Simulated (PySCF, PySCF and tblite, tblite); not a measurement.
# C6H12FN: a path driven as pyramidal inversion, and NMR exchange

Aim: the barrier and rate of pyramidal inversion in C6H12FN (`C[C@@H]1CC[C@@H](F)CN1`), and what it does to NMR lines.

Computed with tblite 0.8.0 (tight binding) and PySCF 2.14.0 (DFT, with response routines of our own); each step states its level. Atoms count from 0 throughout.

## (1) The starting structure

20 atoms, charge 0, multiplicity 1; geometry from: force field or distance geometry start.

Bonds of the start (Å): C0–C1 1.54, C0–H10 1.09, C0–H8 1.09, C0–H9 1.09, C1–C2 1.54, C1–H11 1.11, C1–N7 1.46, C2–C3 1.53, C2–H12 1.09, C2–H13 1.09, C3–C4 1.51, C3–H14 1.09, C3–H15 1.12, C4–C6 1.54, C4–F5 1.36, C4–H16 1.10, C6–H17 1.09, C6–H18 1.11, C6–N7 1.47, N7–H19 1.02.

## (2) GFN2-xTB relaxation, start minimum

What the job is given:

```
{"job": {"xc": "GFN2-xTB", "basis": "xTB", "kind": "relax"}, "charge": 0, "multiplicity": 1}
C      2.436600     0.337600    -0.023200
C      0.939700     0.307400     0.331100
C      0.396700    -1.125800     0.194000
C     -1.108900    -1.160500     0.481600
C     -1.857400    -0.143900    -0.341700
F     -3.152600    -0.089200     0.072300
C     -1.219200     1.247000    -0.216700
N      0.225400     1.259900    -0.508900
H      2.842400     1.345500     0.106500
H      2.996000    -0.335300     0.628100
H      2.594800     0.033500    -1.062700
H      0.843000     0.617600     1.388600
H      0.558200    -1.489200    -0.818600
H      0.917900    -1.804300     0.867100
H     -1.510300    -2.161600     0.299600
H     -1.286500    -0.967500     1.566900
H     -1.865200    -0.446900    -1.397700
H     -1.732300     1.936200    -0.885900
H     -1.391000     1.637300     0.804100
H      0.367400     1.012900    -1.487600
```

Command:

```sh
> OMP_NUM_THREADS=1 python ens_run.py task.json out
```

This one command runs the whole study; its stages follow in the order run.

The log of the run:

```text
step      E/eV     max force
  0    -724.81104    1.281
  1    -724.85883    0.291
  2    -724.86690    0.200
  3    -724.87246    0.152
  4    -724.87626    0.114
  5    -724.87837    0.108
  6    -724.87994    0.090
  7    -724.88130    0.074
  8    -724.88241    0.069
  9    -724.88321    0.075
 10    -724.88385    0.078
 11    -724.88444    0.065
 12    -724.88504    0.056
 13    -724.88564    0.060
 14    -724.88611    0.047
 15    -724.88644    0.047
 16    -724.88669    0.037
 17    -724.88695    0.038
 18    -724.88725    0.049
 19    -724.88757    0.054
 20    -724.88787    0.050
 21    -724.88812    0.032
 22    -724.88833    0.029
 23    -724.88850    0.031
 24    -724.88867    0.028
 25    -724.88881    0.025
 26    -724.88892    0.023
 27    -724.88899    0.019
 28    -724.88904    0.015
 29    -724.88908    0.014
 30    -724.88912    0.012
 31    -724.88914    0.011
 32    -724.88917    0.013
 33    -724.88921    0.017
 34    -724.88926    0.024
 35    -724.88931    0.020
 36    -724.88935    0.012
 37    -724.88938    0.014
 38    -724.88940    0.012
 39    -724.88943    0.013
 40    -724.88945    0.008
 41    -724.88946    0.009
 42    -724.88947    0.010
 43    -724.88949    0.010
 44    -724.88951    0.009
 45    -724.88952    0.008
 46    -724.88953    0.008
 47    -724.88954    0.009
 48    -724.88956    0.010
 49    -724.88957    0.007
 50    -724.88958    0.005
 51    -724.88958    0.004
 52    -724.88958    0.004
 53    -724.88959    0.004
 54    -724.88959    0.004
 55    -724.88959    0.004
 56    -724.88960    0.005
 57    -724.88960    0.005
 58    -724.88960    0.005
 59    -724.88961    0.006
 60    -724.88961    0.006
 61    -724.88962    0.005
 62    -724.88962    0.004
 63    -724.88962    0.003
 64    -724.88962    0.003
```

The energy fell by 0.079 eV, and the atoms moved 0.05 Å (root mean square).

## (3) Relaxed scan, inversion

What the job is given:

```
{"job": {"xc": "GFN2-xTB", "basis": "xTB", "coordinate": [["t", [19, 6, 1, 7], 0.3333333333333333], ["t", [6, 1, 19, 7], 0.3333333333333333], ["t", [1, 19, 6, 7], 0.3333333333333333]], "kind": "drive"}, "charge": 0, "multiplicity": 1}
C      2.422689     0.340754    -0.030876
C      0.944149     0.284325     0.334888
C      0.384043    -1.139827     0.187128
C     -1.107748    -1.161163     0.514257
C     -1.833759    -0.148238    -0.363871
F     -3.170602    -0.095958    -0.011770
C     -1.206031     1.242636    -0.196575
N      0.212707     1.245299    -0.477927
H      2.782326     1.362567     0.048417
H      3.002428    -0.291545     0.636028
H      2.574924    -0.001066    -1.052675
H      0.820514     0.603946     1.377459
H      0.538065    -1.480364    -0.840904
H      0.918733    -1.820310     0.851034
H     -1.526908    -2.157268     0.358702
H     -1.264698    -0.886752     1.559989
H     -1.813045    -0.458258    -1.418390
H     -1.701431     1.960251    -0.854385
H     -1.351650     1.568693     0.838105
H      0.370147     1.042956    -1.461669
```

The log of the run:

```text
point  coordinate     E/eV
  0     26.700     -724.84721
  1     18.500     -724.75145
  2      9.500     -724.66019
  3      0.100     -724.61961
  4     -9.200     -724.64533
  5    -18.200     -724.72446
  6    -26.400     -724.80424
  7    -33.600     -724.83742
```

The highest point is number 3, 5.2 kcal/mol above the first.

## (4) Nudged elastic band, leg 1

The job, as its differences from that of step 3:

```diff
@@ -1,2 +1,2 @@
-{"job": {"xc": "GFN2-xTB", "basis": "xTB", "coordinate": [["t", [19, 6, 1, 7], 0.3333333333333333], ["t", [6, 1, 19, 7], 0.3333333333333333], ["t", [1, 19, 6, 7], 0.3333333333333333]], "kind": "drive"}, "charge": 0, "multiplicity": 1}
+{"job": {"xc": "GFN2-xTB", "basis": "xTB", "kind": "neb"}, "charge": 0, "multiplicity": 1}
 C      2.422689     0.340754    -0.030876
```

The log of the run:

```text
image   E - E0 / eV
  0       0.0000
  1       0.0186
  2       0.0855
  3       0.2700
  4       0.1681
  5       0.0640
  6       0.0515
```

Hardware: 1 thread of Arm Neoverse V2, shared host.

The highest point is number 3, 6.2 kcal/mol above the first.

## (5) Saddle search, leg 1

What the job is given:

```
{"job": {"xc": "GFN2-xTB", "basis": "xTB", "kind": "saddle"}, "charge": 0, "multiplicity": 1}
C      2.415258     0.303423    -0.076381
C      0.948413     0.256147     0.323405
C      0.377477    -1.168791     0.209679
C     -1.110900    -1.164085     0.549615
C     -1.848196    -0.193371    -0.365046
F     -3.182594    -0.134525    -0.002134
C     -1.230674     1.209917    -0.259427
N      0.172151     1.133865    -0.506149
H      2.798064     1.317824     0.008499
H      3.001940    -0.343285     0.571496
H      2.537999    -0.031115    -1.104214
H      0.854792     0.571993     1.381154
H      0.517893    -1.526092    -0.812274
H      0.908334    -1.840082     0.885592
H     -1.535881    -2.164905     0.444994
H     -1.254708    -0.840742     1.583032
H     -1.831548    -0.545339    -1.404474
H     -1.704816     1.880662    -0.975778
H     -1.441599     1.587612     0.757559
H      0.608596     1.690889    -1.209149
```

The log of the run:

```text
step      E/eV     max force
  0    -724.61957   0.0410
  1    -724.62037   0.0144
  2    -724.62038   0.0000
lowest wavenumbers (cm-1): -676.6 96.5 201.5 229.1 234.5 276.8
```

Point group C1; 1 imaginary mode, 677i cm⁻¹, carried by H19, N7. Steps downhill from it reached both ends.

## (6) Shieldings, start: B3LYP/pcSseg-1

What the job is given:

```
{"job": {"kind": "nmr", "xc": "B3LYP", "basis": "pcSseg-1", "pop": false}, "charge": 0, "multiplicity": 1}
C      2.422689     0.340754    -0.030876
C      0.944149     0.284325     0.334888
C      0.384043    -1.139827     0.187128
C     -1.107748    -1.161163     0.514257
C     -1.833759    -0.148238    -0.363871
F     -3.170602    -0.095958    -0.011770
C     -1.206031     1.242636    -0.196575
N      0.212707     1.245299    -0.477927
H      2.782326     1.362567     0.048417
H      3.002428    -0.291545     0.636028
H      2.574924    -0.001066    -1.052675
H      0.820514     0.603946     1.377459
H      0.538065    -1.480364    -0.840904
H      0.918733    -1.820310     0.851034
H     -1.526908    -2.157268     0.358702
H     -1.264698    -0.886752     1.559989
H     -1.813045    -0.458258    -1.418390
H     -1.701431     1.960251    -0.854385
H     -1.351650     1.568693     0.838105
H      0.370147     1.042956    -1.461669
```

The log of the run:

```text
coarse grid: 16104 points
cycle   1  E = -390.2708755137  dE =  8.690e-01  |g| = 6.380e-01  |ddm| = 3.861e+00
cycle   2  E = -390.2266240477  dE =  4.425e-02  |g| = 8.424e-01  |ddm| = 1.276e+00
cycle   3  E = -390.3536492562  dE = -1.270e-01  |g| = 8.708e-02  |ddm| = 7.248e-01
cycle   4  E = -390.3548093302  dE = -1.160e-03  |g| = 3.670e-02  |ddm| = 8.022e-02
cycle   5  E = -390.3550885902  dE = -2.793e-04  |g| = 6.790e-03  |ddm| = 3.382e-02
cycle   6  E = -390.3550969026  dE = -8.312e-06  |g| = 2.797e-03  |ddm| = 9.073e-03
final grid: 154312 points
cycle   7  E = -390.4233538826  dE = -5.232e-05  |g| = 1.101e-02  |ddm| = 3.811e-02
cycle   8  E = -390.4233241512  dE =  2.973e-05  |g| = 1.658e-02  |ddm| = 2.426e-02
cycle   9  E = -390.4233800039  dE = -5.585e-05  |g| = 1.209e-03  |ddm| = 1.489e-02
cycle  10  E = -390.4233802587  dE = -2.548e-07  |g| = 2.811e-04  |ddm| = 1.121e-03
cycle  11  E = -390.4233802734  dE = -1.469e-08  |g| = 5.836e-05  |ddm| = 2.755e-04
cycle  12  E = -390.4233802741  dE = -6.478e-10  |g| = 2.370e-05  |ddm| = 7.109e-05
converged SCF energy = -390.4233802741

GIAO shielding tensors (ppm)
atom      isotropic    diamagn.    paramagn.     s11        s22        s33       span
  0 C      156.933     244.766     -87.832    139.127    147.255    184.418     45.291
  1 C      124.313     245.534    -121.221    114.901    120.221    137.817     22.916
  2 C      141.094     250.265    -109.171    124.429    134.469    164.383     39.954
  3 C      144.079     247.648    -103.568    135.066    143.263    153.908     18.842
  4 C       85.786     247.401    -161.616     51.515     64.794    141.049     89.534
  5 F      380.061     469.892     -89.831    363.852    381.833    394.499     30.646
  6 C      124.174     245.148    -120.974    102.378    123.028    147.116     44.738
  7 N      190.573     322.444    -131.871    155.603    187.756    228.358     72.755
  8 H       30.348      28.658       1.691     26.326     27.880     36.838     10.512
  9 H       30.668      28.993       1.674     26.530     28.374     37.099     10.569
 10 H       31.182      30.398       0.784     27.839     29.693     36.013      8.174
 11 H       29.436      32.719      -3.283     26.880     28.026     33.402      6.522
 12 H       31.011      33.378      -2.367     27.321     30.864     34.849      7.529
 13 H       30.020      31.918      -1.898     25.046     29.297     35.717     10.670
 14 H       29.552      29.659      -0.107     25.365     27.879     35.414     10.049
 15 H       30.192      31.327      -1.136     27.457     28.707     34.411      6.954
 16 H       27.499      31.448      -3.949     23.960     28.581     29.956      5.995
 17 H       28.389      28.963      -0.574     23.765     27.793     33.609      9.844
 18 H       29.044      30.390      -1.346     25.275     28.525     33.333      8.059
 19 H       31.945      35.454      -3.509     25.135     32.254     38.446     13.311
```

Run time: 26 s. Hardware: 1 thread of Arm Neoverse V2, shared host; peak memory 0.88 GiB.

Key values: HOMO -6.23 eV, LUMO 0.92 eV; dipole 2.02 D.

## (7) Shieldings, saddle of leg 1: B3LYP/pcSseg-1

What the job is given:

```
{"job": {"kind": "nmr", "xc": "B3LYP", "basis": "pcSseg-1", "pop": false}, "charge": 0, "multiplicity": 1}
C      2.412078     0.300353    -0.090561
C      0.949688     0.257542     0.330130
C      0.376288    -1.166886     0.224295
C     -1.114564    -1.160537     0.554469
C     -1.842115    -0.196252    -0.375050
F     -3.184664    -0.148586    -0.042522
C     -1.233627     1.209133    -0.253373
N      0.171289     1.140523    -0.490976
H      2.803801     1.310132     0.006331
H      3.004174    -0.362224     0.534851
H      2.513949    -0.016121    -1.126325
H      0.870623     0.573949     1.388587
H      0.521599    -1.531893    -0.794629
H      0.903569    -1.833912     0.907488
H     -1.538638    -2.161556     0.454387
H     -1.266753    -0.828579     1.584292
H     -1.798157    -0.546827    -1.413971
H     -1.704285     1.884639    -0.968477
H     -1.451694     1.578506     0.764594
H      0.607439     1.698595    -1.193541
```

The log of the run:

```text
coarse grid: 16104 points
cycle   1  E = -390.2657060291  dE =  9.082e-01  |g| = 6.375e-01  |ddm| = 3.882e+00
cycle   2  E = -390.2167369473  dE =  4.897e-02  |g| = 8.509e-01  |ddm| = 1.279e+00
cycle   3  E = -390.3483846727  dE = -1.316e-01  |g| = 7.451e-02  |ddm| = 7.536e-01
cycle   4  E = -390.3492133137  dE = -8.286e-04  |g| = 3.565e-02  |ddm| = 7.511e-02
cycle   5  E = -390.3494805981  dE = -2.673e-04  |g| = 5.919e-03  |ddm| = 3.100e-02
cycle   6  E = -390.3494862892  dE = -5.691e-06  |g| = 2.996e-03  |ddm| = 8.881e-03
final grid: 154312 points
cycle   7  E = -390.4178583630  dE = -4.735e-05  |g| = 1.190e-02  |ddm| = 3.617e-02
cycle   8  E = -390.4178204364  dE =  3.793e-05  |g| = 1.838e-02  |ddm| = 2.739e-02
cycle   9  E = -390.4178883754  dE = -6.794e-05  |g| = 1.224e-03  |ddm| = 1.694e-02
cycle  10  E = -390.4178886512  dE = -2.758e-07  |g| = 2.670e-04  |ddm| = 1.151e-03
cycle  11  E = -390.4178886647  dE = -1.359e-08  |g| = 5.742e-05  |ddm| = 2.731e-04
cycle  12  E = -390.4178886654  dE = -6.227e-10  |g| = 2.360e-05  |ddm| = 7.000e-05
converged SCF energy = -390.4178886654

GIAO shielding tensors (ppm)
atom      isotropic    diamagn.    paramagn.     s11        s22        s33       span
  0 C      158.421     245.425     -87.004    140.981    148.586    185.695     44.715
  1 C      127.918     243.161    -115.242    114.082    131.158    138.514     24.432
  2 C      140.618     248.925    -108.307    122.598    135.471    163.785     41.187
  3 C      143.675     247.723    -104.048    134.865    142.494    153.667     18.802
  4 C       87.063     246.053    -158.991     53.876     63.554    143.758     89.882
  5 F      380.792     469.553     -88.760    362.606    382.299    397.472     34.865
  6 C      126.757     243.697    -116.939    102.440    129.306    148.526     46.086
  7 N      222.438     326.151    -103.712    152.287    236.511    278.517    126.230
  8 H       30.630      29.108       1.522     26.494     28.099     37.296     10.803
  9 H       30.644      28.946       1.698     26.434     28.418     37.081     10.647
 10 H       31.045      30.485       0.559     27.674     29.413     36.048      8.374
 11 H       29.020      31.730      -2.710     26.251     26.884     33.926      7.675
 12 H       30.896      32.677      -1.781     27.060     30.740     34.889      7.829
 13 H       30.302      31.631      -1.329     25.306     29.450     36.150     10.844
 14 H       29.557      29.483       0.074     25.342     27.833     35.498     10.155
 15 H       30.336      31.220      -0.885     27.642     28.805     34.560      6.918
 16 H       27.394      30.829      -3.434     23.802     28.481     29.899      6.098
 17 H       28.375      28.749      -0.374     24.258     27.602     33.264      9.006
 18 H       28.712      29.648      -0.937     24.070     28.353     33.712      9.642
 19 H       31.103      35.510      -4.407     22.360     29.823     41.127     18.766
```

Run time: 25 s. Hardware: 1 thread of Arm Neoverse V2, shared host; peak memory 0.89 GiB.

This run: HOMO -5.75 eV, LUMO 1.08 eV; dipole 2.35 D.

## (8) Shieldings, end: B3LYP/pcSseg-1

What the job is given:

```
{"job": {"kind": "nmr", "xc": "B3LYP", "basis": "pcSseg-1", "pop": false}, "charge": 0, "multiplicity": 1}
C      2.408576     0.264711    -0.118660
C      0.934573     0.252820     0.268944
C      0.363824    -1.167407     0.229481
C     -1.121561    -1.158108     0.577535
C     -1.843398    -0.211021    -0.371064
F     -3.179180    -0.122438    -0.022525
C     -1.215319     1.180039    -0.312823
N      0.180693     1.062990    -0.677013
H      2.816174     1.270713    -0.046113
H      2.977508    -0.386599     0.539450
H      2.521260    -0.080816    -1.142686
H      0.830386     0.641002     1.302423
H      0.499029    -1.565914    -0.777154
H      0.906380    -1.802975     0.930219
H     -1.546437    -2.160004     0.498915
H     -1.267648    -0.806378     1.601851
H     -1.817566    -0.592751    -1.398508
H     -1.716899     1.840801    -1.023374
H     -1.366030     1.584834     0.704919
H      0.599478     1.983944    -0.756425
```

The log of the run:

```text
coarse grid: 16104 points
cycle   1  E = -390.2748863206  dE =  8.770e-01  |g| = 6.325e-01  |ddm| = 3.881e+00
cycle   2  E = -390.2294202601  dE =  4.547e-02  |g| = 8.360e-01  |ddm| = 1.265e+00
cycle   3  E = -390.3564719133  dE = -1.271e-01  |g| = 7.632e-02  |ddm| = 7.320e-01
cycle   4  E = -390.3573016493  dE = -8.297e-04  |g| = 3.587e-02  |ddm| = 7.283e-02
cycle   5  E = -390.3575697015  dE = -2.681e-04  |g| = 5.999e-03  |ddm| = 3.129e-02
cycle   6  E = -390.3575756135  dE = -5.912e-06  |g| = 2.920e-03  |ddm| = 8.072e-03
final grid: 154312 points
cycle   7  E = -390.4250880060  dE = -4.807e-05  |g| = 1.177e-02  |ddm| = 3.710e-02
cycle   8  E = -390.4250504222  dE =  3.758e-05  |g| = 1.819e-02  |ddm| = 2.604e-02
cycle   9  E = -390.4251179023  dE = -6.748e-05  |g| = 1.258e-03  |ddm| = 1.614e-02
cycle  10  E = -390.4251181932  dE = -2.909e-07  |g| = 2.742e-04  |ddm| = 1.172e-03
cycle  11  E = -390.4251182072  dE = -1.401e-08  |g| = 5.847e-05  |ddm| = 2.703e-04
cycle  12  E = -390.4251182079  dE = -6.587e-10  |g| = 2.318e-05  |ddm| = 7.033e-05
converged SCF energy = -390.4251182079

GIAO shielding tensors (ppm)
atom      isotropic    diamagn.    paramagn.     s11        s22        s33       span
  0 C      156.590     245.053     -88.463    138.921    146.510    184.340     45.419
  1 C      123.552     245.447    -121.895    105.935    126.774    137.946     32.010
  2 C      144.212     248.386    -104.174    131.414    135.298    165.924     34.510
  3 C      143.999     247.638    -103.639    135.133    142.937    153.927     18.794
  4 C       86.848     245.209    -158.361     53.315     64.872    142.357     89.041
  5 F      382.181     469.368     -87.186    370.600    375.771    400.173     29.573
  6 C      123.065     246.470    -123.405    102.900    120.061    146.234     43.334
  7 N      188.878     321.054    -132.176    156.908    181.970    227.756     70.848
  8 H       30.769      29.442       1.328     26.638     28.381     37.289     10.650
  9 H       30.739      29.133       1.606     26.501     28.630     37.085     10.585
 10 H       30.765      29.930       0.834     27.389     29.016     35.889      8.500
 11 H       29.318      32.814      -3.497     26.704     27.639     33.610      6.906
 12 H       30.717      32.326      -1.609     26.878     30.303     34.972      8.094
 13 H       30.309      31.528      -1.219     25.298     29.640     35.990     10.692
 14 H       29.647      29.323       0.324     25.506     27.882     35.553     10.048
 15 H       30.383      31.178      -0.795     27.641     28.812     34.696      7.054
 16 H       27.184      30.441      -3.257     23.598     28.249     29.706      6.108
 17 H       28.305      28.925      -0.619     24.372     27.309     33.236      8.864
 18 H       28.974      30.675      -1.701     25.279     28.111     33.532      8.253
 19 H       31.110      33.801      -2.691     21.880     31.302     40.147     18.267
```

Wall time 26 s (1 thread of Arm Neoverse V2, shared host); peak memory 0.89 GiB.

In short: HOMO -6.49 eV, LUMO 0.92 eV; dipole 2.14 D.

[end of part 1 of 2]
